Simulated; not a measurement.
**AlH4NOS (SMILES [NH2][Al]([OH])[SH]): energies and forces away from the minimum**

The task here is to estimate one member of a computed series from the others.

Computed with an electronic-structure code, Gaussian basis. Level: single points with forces in def2-TZVPP.

Levels: PBE-D4, r2SCAN-D4, PBE0-D4, wB97M-V, Hartree-Fock, MP2, CCSD, CCSD(T). Each coordinate is moved by a Gaussian draw of the width named (0.7 of it for atoms other than hydrogen): 0.02, 0.09, 0.04, 0.12 Å.

Cores are frozen in the correlated methods.

2 further runs of the same task are left out: 2 set aside as unsound or not needed.

**The starting structure**

SMILES `[NH2][Al]([OH])[SH]`, 8 atoms, charge 0, spin multiplicity 1.

Atoms are counted from 1 here; the program's logs count them from 0.

Bond lengths: N1–Al2 1.861 Å, N1–H5 1.107 Å, N1–H6 1.057 Å, Al2–O3 1.805 Å, Al2–S4 2.207 Å, O3–H7 1.020 Å, S4–H8 1.405 Å. Angles: Al2–N1–H5 106.6°, Al2–N1–H6 110.2°, H5–N1–H6 102.4°, N1–Al2–O3 119.0°, N1–Al2–S4 122.5°, O3–Al2–S4 118.5°, Al2–O3–H7 106.9°, Al2–S4–H8 92.5°.

Geometry (Å):

```xyz
8

N    -0.27680    1.58600    0.27130
Al    0.27930   -0.08150   -0.33860
O     2.04690   -0.44170   -0.41380
S    -1.14300   -1.65030   -0.95920
H    -0.90640    2.02180   -0.52770
H    -0.96370    1.47360    1.06640
H     2.31320   -0.81520    0.49720
H    -1.25730   -2.14980    0.34860
```

Set-up of the first run:

Contents of pre/in.yaml:

```yaml
crystal:
  periodic: [false, false, false]
  atoms:
    - {symbol: N, position_ang: [-0.276800, 1.586000, 0.271300]}
    - {symbol: Al, position_ang: [0.279300, -0.081500, -0.338600]}
    - {symbol: O, position_ang: [2.046900, -0.441700, -0.413800]}
    - {symbol: S, position_ang: [-1.143000, -1.650300, -0.959200]}
    - {symbol: H, position_ang: [-0.906400, 2.021800, -0.527700]}
    - {symbol: H, position_ang: [-0.963700, 1.473600, 1.066400]}
    - {symbol: H, position_ang: [2.313200, -0.815200, 0.497200]}
    - {symbol: H, position_ang: [-1.257300, -2.149800, 0.348600]}
basis:
  gaussian: {orbitals: def2-SVP}
hamiltonian: {xc: pbe, dispersion: d4}
relax: {f_tol: 0.03, max_steps: 250}
```

No record of the launch command was kept for these runs.

Steps of the session up to this table: A first relaxation in a small basis; Relaxation at PBE0-D4; Reference energies at the minimum; Structure 1, width 0.02 Å; Structure 2, width 0.09 Å; Structure 3, width 0.04 Å; Structure 4, width 0.12 Å.

One of the session's tables, all rows but one given; the rest of the session is left out.

| method | RMS force component (eV/Å) | angle to CCSD(T) forces (°) | dipole (D) |
| --- | --- | --- | --- |
| PBE-D4 | 9.033 | 0.9 | 1.68 |
| r2SCAN-D4 | 8.941 | 0.3 | 1.77 |
| PBE0-D4 | 8.980 | 0.5 | 1.75 |
| wB97M-V | ? | ? | ? |
| CCSD(T) | 8.966 | reference | 1.75 |

**Question.** Estimate the row for wB97M-V.

**Answer.** RMS force component (eV/Å): 8.963; angle to CCSD(T) forces (°): 0.4; dipole (D): 1.77. In the column «RMS force component (eV/Å)» it lies between r2SCAN-D4 (8.941) and CCSD(T) (8.966).

Timing: 38 timed runs behind this (inputs of 8 atoms) took 1.3 s to 2.9 min of wall time each (median 2.6 s), on 4 threads (processor not recorded). For example: PBE-D4/def2-TZVPP (7 runs), 1.3 to 1.6 s each; PBE0-D4/def2-TZVPP (7 runs), 1.7 to 2.6 s each; r2SCAN-D4/def2-TZVPP (7 runs), 2.3 to 2.7 s each; wB97M-V/def2-TZVPP (7 runs), 4.4 to 6 s each; PBE0-D4/def2-TZVP relaxation, 20 s; CCSD(T)/def2-TZVPP (7 runs), 24 s to 2.9 min each. Each time covers all that its run computed. The program was a development build.
